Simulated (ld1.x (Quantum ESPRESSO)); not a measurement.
**Germanium: generating and testing an ultrasoft potential**

Task: generate the file, and judge it by its errors in other configurations, its logarithmic derivatives, its ghosts and its cutoff.

Method: ld1.x (Quantum ESPRESSO) 7.5, PBE, scalar-relativistic.

**1. The atom and the settings**

The settings as typed:

| Quantity | Value |
| --- | --- |
| element | germanium (Ge, Z = 32) |
| type | ultrasoft |
| frozen core | [Ne] |
| valence charge | 22 |
| reference configuration | 3s2 3p6 3d10 4s2 4p2 |
| partial waves | 3s (bound): rcut 0.85, rcutus 0.90 bohr; 4s (bound): rcut 0.85, rcutus 0.90 bohr; 3p (bound): rcut 0.90, rcutus 1.10 bohr; 4p (bound): rcut 0.90, rcutus 1.10 bohr; 3d (bound): rcut 0.85, rcutus 1.20 bohr; 3d channel at 1.3 Ry: rcut 0.85, rcutus 1.20 bohr |
| local potential | all-electron potential smoothed inside 0.75 bohr (lloc = -1) |
| core correction | Bessel-smoothed model core inside 0.50 bohr |
| augmentation charge | PSQ, radius 0.70 bohr |

The nodes and maxima of the atom's own shells, from an earlier all-electron run, set the scale for the radii.

All-electron outer shells of the reference configuration (PBE, scalar-relativistic, ld1.x):

| shell | level (eV) | outermost node (bohr) | outermost maximum (bohr) |
| --- | --- | --- | --- |
| 2s | -1371.79 | 0.06 | 0.18 |
| 2p | -1198.71 | – | 0.14 |
| 3s | -168.49 | 0.26 | 0.54 |
| 3p | -115.62 | 0.23 | 0.54 |
| 3d | -29.31 | – | 0.50 |
| 4s | -11.73 | 0.77 | 1.75 |
| 4p | -3.90 | 0.82 | 2.22 |

**2. The generation run**

Ge.in

```
 &input
   title='Ge', zed=32., rel=1, dft='PBE', iswitch=3,
   config='[Ar] 3d10 4s2 4p2',
   nld=3, rlderiv=1.30, eminld=-14.0, emaxld=5.0, deld=0.04
 /
 &inputp
   pseudotype=3, tm=.true., lloc=-1, rcloc=0.75,
   nlcc=.true., new_core_ps=.true., rcore=0.50,
   which_augfun='PSQ', rmatch_augfun=0.70,
   file_pseudopw='Ge.UPF', file_wfcaegen='ae.wfc', file_wfcncgen='nc.wfc', file_beta='beta', file_chi='chi', file_wfcusgen='us.wfc'
 /
6
3S  1  0   2.00   0.00  0.85  0.90  0.0
4S  2  0   2.00   0.00  0.85  0.90  0.0
3P  2  1   6.00   0.00  0.90  1.10  0.0
4P  3  1   2.00   0.00  0.90  1.10  0.0
3D  3  2  10.00   0.00  0.85  1.20  0.0
3D  3  2   0.00   1.30  0.85  1.20  0.0
 &test
   configts(1)='3s2 3p6 3d10 4s2 4p2'
 /
```

The run is started by

```sh
$ ld1.x < Ge.in > Ge.out
```

What the program wrote to Ge.out (without the banner and most projector matrices):

```text
     Program LD1 v.7.5
     --------------------------- All-electron run ----------------------------

     Ge
     scalar relativistic calculation

     atomic number is 32.00
     dft =PBE   lsd =0 sic =0 latt =0  beta=0.20 tr2=1.0E-14
     Exchange-correlation= PBE
                           (   1   4   3   4   0   0   0)
     mesh =1207 r(mesh) = 100.41023 a.u. xmin = -7.00 dx = 0.01250
     1 Ry =  13.60569312 eV, c = 137.03599908

     n l     nl                  e(Ry)          e(Ha)          e(eV)
     1 0     1S 1( 2.00)      -805.6314      -402.8157    -10961.1741
     2 0     2S 1( 2.00)      -100.8250       -50.4125     -1371.7939
     2 1     2P 1( 6.00)       -88.1036       -44.0518     -1198.7111
     3 0     3S 1( 2.00)       -12.3839        -6.1919      -168.4909
     3 1     3P 1( 6.00)        -8.4979        -4.2490      -115.6205
     3 2     3D 1(10.00)        -2.1543        -1.0772       -29.3109
     4 0     4S 1( 2.00)        -0.8622        -0.4311       -11.7311
     4 1     4P 1( 2.00)        -0.2863        -0.1431        -3.8953

     final scf error:  3.0E-15 reached in  36 iterations

     Etot =   -4197.669992 Ry,   -2098.834996 Ha,  -57112.209742 eV

     Ekin =    4273.695468 Ry,    2136.847734 Ha,   58146.589038 eV
     Encl =  -10116.689522 Ry,   -5058.344761 Ha, -137644.573051 eV
     Eh   =    1804.321722 Ry,     902.160861 Ha,   24549.047641 eV
     Exc  =    -158.997660 Ry,     -79.498830 Ha,   -2163.273369 eV

     normalization and overlap integrals

     s(1S/1S) =  1.000000  <r> =   0.0470  <r2> =    0.0030  r(max) =   0.0309
     s(2S/2S) =  1.000000  <r> =   0.2100  <r2> =    0.0520  r(max) =   0.1754
     s(2P/2P) =  1.000000  <r> =   0.1837  <r2> =    0.0414  r(max) =   0.1418
     s(3S/3S) =  1.000000  <r> =   0.6242  <r2> =    0.4495  r(max) =   0.5402
     s(3P/3P) =  1.000000  <r> =   0.6470  <r2> =    0.4929  r(max) =   0.5402
     s(3D/3D) =  1.000000  <r> =   0.7365  <r2> =    0.6969  r(max) =   0.5012
     s(4S/4S) =  1.000000  <r> =   2.1162  <r2> =    5.1841  r(max) =   1.7494
     s(4P/4P) =  1.000000  <r> =   2.8993  <r2> =   10.0650  r(max) =   2.2184

     ------------------------ End of All-electron run ------------------------

     --------------------- Generating US pseudopotential ---------------------

      Generating local potential from pseudized AE potential:
      Matching radius rcloc =   0.7500

      Local pseudo, rcloc= 0.748 Estimated cut-off energy=    43.98 Ry

      Computing core charge for nlcc:

       r > 0.50 : true rho core
      Core charge pseudized with two Bessel functions
      Integrated core pseudo-charge :   1.72
      Wfc-us  3S rcutus= 0.891  Estimated cut-off energy=    65.81 Ry
      Wfc-us  4S rcutus= 0.891  Estimated cut-off energy=   126.41 Ry
      Wfc-us  3P rcutus= 1.088  Estimated cut-off energy=    71.56 Ry
      Wfc-us  4P rcutus= 1.088  Estimated cut-off energy=   134.58 Ry
      Wfc-us  3D rcutus= 1.202  Estimated cut-off energy=    81.59 Ry
      Wfc-us  3D rcutus= 1.202  Estimated cut-off energy=   144.55 Ry

     Q pseudized with Bessel functions
     Expected ecutrho=     772.9321 due to l1=  2   l2=  2

     ------------------- End of pseudopotential generation -------------------

     [... the all-electron block is printed once more ...]


     Computing logarithmic derivative in   1.30413
     Computing logarithmic derivative in   1.30413
     Computing the partial wave expansion
     R is outside the sphere for l=    0 j= 0.00
     R is outside the sphere for l=    0 j= 0.00
     R is outside the sphere for l=    1 j= 0.00
     R is outside the sphere for l=    1 j= 0.00
     R is outside the sphere for l=    2 j= 0.00
     R is outside the sphere for l=    2 j= 0.00

     ---------------------- Testing the pseudopotential ----------------------

     Ge
     scalar relativistic calculation

     atomic number is 32.00   valence charge is 22.00
     dft =PBE   lsd =0 sic =0 latt =0  beta=0.20 tr2=1.0E-14
     mesh =1207 r(mesh) = 100.41023 xmin = -7.00 dx = 0.01250

     n l     nl             e AE (Ry)        e PS (Ry)    De AE-PS (Ry)
     1 0     3S   1( 2.00)      -12.38385      -12.38456        0.00071
     2 1     3P   1( 6.00)       -8.49795       -8.49863        0.00069
     3 2     3D   1(10.00)       -2.15431       -2.15498        0.00067
     2 0     4S   1( 2.00)       -0.86222       -0.86231        0.00009
     3 1     4P   1( 2.00)       -0.28630       -0.28632        0.00002

     eps = 8.7E-15  iter = 11

     Etot =   -4197.669992 Ry,   -2098.834996 Ha,  -57112.209742 eV
     Etotps =  -592.829682 Ry,    -296.414841 Ha,   -8065.858728 eV

     Ekin =     140.945874 Ry,      70.472937 Ha,    1917.666311 eV
     Encl =   -1368.400279 Ry,    -684.200139 Ha,  -18618.034261 eV
     Ehrt =     501.773148 Ry,     250.886574 Ha,    6826.971465 eV
     Ecxc =     -57.436017 Ry,     -28.718009 Ha,    -781.456822 eV
     (Ecc =      -5.463044 Ry,      -2.731522 Ha,     -74.328497 eV)
     Epseu=     190.287592 Ry,      95.143796 Ha,    2588.994580 eV

     ---------------------- End of pseudopotential test ----------------------
```

Wall time 5 s (1 thread of Intel Xeon Platinum 8259CL at 2.50GHz, shared host). This counts the later configuration tests of the new file too.

Partial waves on a coarse radial grid (AE all-electron, PS pseudo):

```csv
r (bohr),4p AE,4p PS,3d AE,3d PS
0.060,0.1059,-0.0230,0.0522,0.0014
0.120,0.1455,-0.0877,0.2404,0.0110
0.180,0.0791,-0.1822,0.4897,0.0356
0.240,-0.0278,-0.2893,0.7260,0.0800
0.300,-0.1279,-0.3899,0.9132,0.1456
0.360,-0.1996,-0.4667,1.0427,0.2309
0.420,-0.2381,-0.5074,1.1186,0.3311
0.480,-0.2463,-0.5062,1.1498,0.4391
0.540,-0.2302,-0.4650,1.1472,0.5464
0.600,-0.1963,-0.3916,1.1205,0.6441
0.660,-0.1505,-0.2976,1.0780,0.7248
0.720,-0.0971,-0.1958,1.0255,0.7826
0.780,-0.0398,-0.0970,0.9675,0.8145
0.840,0.0188,-0.0084,0.9070,0.8209
0.900,0.0770,0.0674,0.8462,0.8046
0.960,0.1334,0.1314,0.7865,0.7705
1.020,0.1872,0.1871,0.7289,0.7247
1.080,0.2379,0.2379,0.6740,0.6736
1.140,0.2851,0.2851,0.6220,0.6221
1.200,0.3287,0.3287,0.5732,0.5732
1.260,0.3687,0.3687,0.5276,0.5276
1.320,0.4050,0.4050,0.4852,0.4852
1.380,0.4379,0.4379,0.4458,0.4458
1.440,0.4674,0.4674,0.4095,0.4095
1.500,0.4937,0.4937,0.3759,0.3759
1.560,0.5170,0.5170,0.3449,0.3449
```

**3. Configuration tests**

Ge.test.in

```
 &input
   title='Ge', zed=32., rel=1, dft='PBE', iswitch=2,
   config='[Ar] 3d10 4s2 4p2'
 /
 &test
   file_pseudo='Ge.UPF', nconf=8,
   configts(1)='3s2 3p6 3d10 4s2 4p2',
   configts(2)='3s2 3p6 3d10 4s2 4p1',
   configts(3)='3s2 3p6 3d10 4s2 4p0',
   configts(4)='3s2 3p6 3d10 4s1 4p0',
   configts(5)='3s1 3p6 3d10 4s2 4p2',
   configts(6)='3s2 3p6 3d9 4s2 4p2',
   configts(7)='3s2 3p6 3d10 4s2 4p1.5',
   configts(8)='3s2 3p6 3d10 4s1 4p3'
 /
```

The run is started by

```sh
$ ld1.x < Ge.test.in > Ge.test.out
```

Ge.test.out, the pseudopotential blocks, cut to the lines that bear on the results:

```text
     ---------------------- Testing the pseudopotential ----------------------

     Ge
     scalar relativistic calculation

     atomic number is 32.00   valence charge is 22.00
     dft =PBE   lsd =0 sic =0 latt =0  beta=0.20 tr2=1.0E-14
     mesh =1207 r(mesh) = 100.41023 xmin = -7.00 dx = 0.01250

     n l     nl             e AE (Ry)        e PS (Ry)    De AE-PS (Ry)
     1 0     3S   1( 2.00)      -12.38385      -12.38456        0.00071
     2 1     3P   1( 6.00)       -8.49795       -8.49863        0.00069
     3 2     3D   1(10.00)       -2.15431       -2.15498        0.00067
     2 0     4S   1( 2.00)       -0.86222       -0.86231        0.00009
     3 1     4P   1( 2.00)       -0.28630       -0.28632        0.00002

     eps = 8.7E-15  iter = 11

     Etot =   -4197.669992 Ry,   -2098.834996 Ha,  -57112.209742 eV
     Etotps =  -592.829682 Ry,    -296.414841 Ha,   -8065.858728 eV

     Ekin =     140.945874 Ry,      70.472937 Ha,    1917.666311 eV
     Encl =   -1368.400279 Ry,    -684.200139 Ha,  -18618.034261 eV
     Ehrt =     501.773148 Ry,     250.886574 Ha,    6826.971465 eV
     Ecxc =     -57.436017 Ry,     -28.718009 Ha,    -781.456822 eV
     (Ecc =      -5.463044 Ry,      -2.731522 Ha,     -74.328497 eV)
     Epseu=     190.287592 Ry,      95.143796 Ha,    2588.994580 eV

     ---------------------- End of pseudopotential test ----------------------

     ---------------------- Testing the pseudopotential ----------------------

     Ge
     [...]
     n l     nl             e AE (Ry)        e PS (Ry)    De AE-PS (Ry)
     1 0     3S   1( 2.00)      -13.04723      -13.04738        0.00015
     2 1     3P   1( 6.00)       -9.16139       -9.16149        0.00011
     3 2     3D   1(10.00)       -2.81637       -2.81667        0.00031
     2 0     4S   1( 2.00)       -1.45956       -1.45956       -0.00000
     3 1     4P   1( 1.00)       -0.82628       -0.82629        0.00000

     eps = 2.3E-15  iter = 12

     Etot =   -4197.122869 Ry,   -2098.561434 Ha,  -57104.765750 eV
     Etotps =  -592.282472 Ry,    -296.141236 Ha,   -8058.413558 eV
     dEtot_ae =       0.547123 Ry
     dEtot_ps =       0.547210 Ry,   Delta E=      -0.000087 Ry

     [...]
     ---------------------- End of pseudopotential test ----------------------
```

6 tests gave no usable energy difference (3s2 3p6 3d10 4s2 4p0; 3s2 3p6 3d10 4s1 4p0; 3s1 3p6 3d10 4s2 4p2; 3s2 3p6 3d9 4s2 4p2; others); the test run stopped with "negative rho".

Energies count from the reference configuration 3s2 3p6 3d10 4s2 4p2; the error is all-electron less pseudo.

```csv
valence configuration,charge,ΔE all-electron (eV),error AE − PS (meV)
3s2 3p6 3d10 4s2 4p1,+1,7.444,-1.2
```

**4. Logarithmic derivatives**

Taken from the files of the generation run. The phase is arctan(r·u′/u) with u = r·R, unwrapped, with energies in Ry. A pole is an energy at which the radial function vanishes at the test radius. The pseudo phase is shifted by a multiple of π to meet the all-electron one at the reference energy. Levels narrower than the energy grid can be missing from the poles. Left out: s, p, where the overlap operator is not positive , so their phases aren't trusted. The last column is the largest difference on the grid between −1 and +1 Ry.

```tsv
channel	radius (bohr)	reference (Ry)	poles AE	poles PS	window around the reference with phases within 0.05 rad (Ry)	largest difference near zero (rad)
d	1.30	-2.15	-1.12	-1.13	below 4.4	0.001
```

Phases (rad) along the scan:

```csv
E (Ry),d AE,d PS
-14.00,1.362,1.356
-13.04,1.354,1.347
-12.08,1.345,1.338
-11.12,1.334,1.327
-10.16,1.321,1.314
-9.20,1.306,1.299
-8.24,1.287,1.280
-7.28,1.263,1.255
-6.32,1.229,1.221
-5.36,1.176,1.169
-4.40,1.078,1.071
-3.44,0.808,0.799
-2.48,-0.566,-0.570
-1.52,-1.464,-1.466
-0.56,-1.663,-1.664
0.40,-1.759,-1.760
1.36,-1.831,-1.831
2.32,-1.901,-1.902
3.28,-1.982,-1.991
4.24,-2.091,-2.129
```

**5. Plane-wave convergence, by spherical Bessel functions**

This step uses the generator's waves and projectors in a separate script. Basis: spherical Bessel functions vanishing at 20 bohr, q² up to the cutoff; potential fixed at the reference.

No cutoffs are read. The overlap operator is not positive in s, p (lowest eigenvalue -0.638), so the test is not defined there. The ghost test is not conclusive.

**6. Results**

```
                                                quantity                                                  value
                                                 cutoffs                                         not determined
                                            bound ghosts                                         not determined
                            largest test error (AE − PS)  -1.2 meV, for 3s2 3p6 3d10 4s2 4p1 (6 tests unsolved)
largest phase difference near zero energy, channels read                                              0.001 rad
         lowest eigenvalue of the overlap (Bessel basis)                                             -0.638 (p)
               density cutoff estimated by the generator                                                 773 Ry
```

The overlap operator is not positive definite in s, p, so a plane-wave run would break down once the basis is large enough. By total energies transferability is very good where solved: the largest error is 1.2 meV on 7.4 eV, for 3s2 3p6 3d10 4s2 4p1. The test run broke off, so later configurations gave nothing; the verdict rests on few tests. No cutoffs are read. Ghosts could not be judged. Near zero energy the phases of the channels with partial waves that could be evaluated agree within 0.001 rad.
